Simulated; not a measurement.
# CaBr2: the cost of one run

Computed with an electronic-structure code (DFT PBE, scalar-relativistic, plane waves, PAW, unless a step's input says otherwise).

2 further runs of the same task are left out: 1 that didn't finish, 1 set aside as unsound or not needed.

**1. Starting point**

The structure is orthorhombic, space group Pnnm (No. 58). The conventional cell has a = 6.710 Å, b = 6.969 Å, c = 4.387 Å, α = 90.00°, β = 90.00°, γ = 90.00°. Ca (site symmetry 2/m) is surrounded by 6 Br at 2.92 to 2.95 Å. Br (site symmetry m) is surrounded by 3 Ca at 2.92 to 2.95 Å.

As a file:

```cif
data_structure
_symmetry_space_group_name_H-M 'Pnnm'
_symmetry_Int_Tables_number 58
_cell_length_a 6.7095
_cell_length_b 6.9692
_cell_length_c 4.3871
_cell_angle_alpha 90.000
_cell_angle_beta 90.000
_cell_angle_gamma 90.000
_cell_volume 205.14
loop_
_atom_site_label
_atom_site_type_symbol
_atom_site_symmetry_multiplicity
_atom_site_Wyckoff_symbol
_atom_site_fract_x
_atom_site_fract_y
_atom_site_fract_z
_atom_site_occupancy
Ca1 Ca 2 a 0.00000 0.00000 0.00000 1
Br1 Br 4 g 0.27560 0.32894 0.00000 1
```

It is the result of an earlier relaxation at this level (volume 34.19 Å³/atom; gap on the mesh: 4.55 eV).

**2. Bands, states and charges**

The input, input.yaml:

```yaml
crystal:
  lattice:
    - [6.7095073459, 0.0, 0.0]
    - [0.0, 6.9692172261, 0.0]
    - [0.0, 0.0, 4.3871435712]
  atoms:
    - { symbol: Ca, position: [0.0, 0.0, 0.0] }
    - { symbol: Ca, position: [0.5, 0.5, 0.5] }
    - { symbol: Br, position: [0.275600189, 0.328935719, 0.0] }
    - { symbol: Br, position: [0.724399811, 0.671064281, 0.0] }
    - { symbol: Br, position: [0.775600189, 0.171064281, 0.5] }
    - { symbol: Br, position: [0.224399811, 0.828935719, 0.5] }
basis:
  ecutwfc: 420
kpoints:
  mp_grid: { grid: [4, 4, 6] }
  band_path:
    path:
      - [[0.0, 0.0, 0.0], [0.5, 0.0, 0.0], [0.5, 0.5, 0.0], [0.0, 0.5, 0.0], [0.0, 0.0, 0.0], [0.0, 0.0, 0.5], [0.5, 0.0, 0.5], [0.5, 0.5, 0.5], [0.0, 0.5, 0.5], [0.0, 0.0, 0.5]]
      - [[0.5, 0.0, 0.0], [0.5, 0.0, 0.5]]
      - [[0.0, 0.5, 0.0], [0.0, 0.5, 0.5]]
      - [[0.5, 0.5, 0.0], [0.5, 0.5, 0.5]]
    npoints: 14
hamiltonian:
  xc: pbe
scf:
  occupations: { method: gaussian, width: 0.02 }
  n_extra_bands: 15
output:
  forces: true
  stress: true
  eigenvalues: true
  populations: true
  dos: { projected: true, de: 0.02, nscf_kmesh: { grid: [6, 6, 9] } }
  bader: true
  write_density: true
  write_potential: true
  elf: true
  volumetric_format: npy
```

On the command line:

```bash
$ dft run input.yaml --threads 1 --pin off --max-ram 2560MiB --backend cpu --events-out ev --progress --plain --runs-dir out
```

What time and memory should one allow on 1 thread of Intel Xeon Platinum 8488C (Sapphire Rapids), shared host?

About 2.3 min, with a peak of 0.95 GiB.
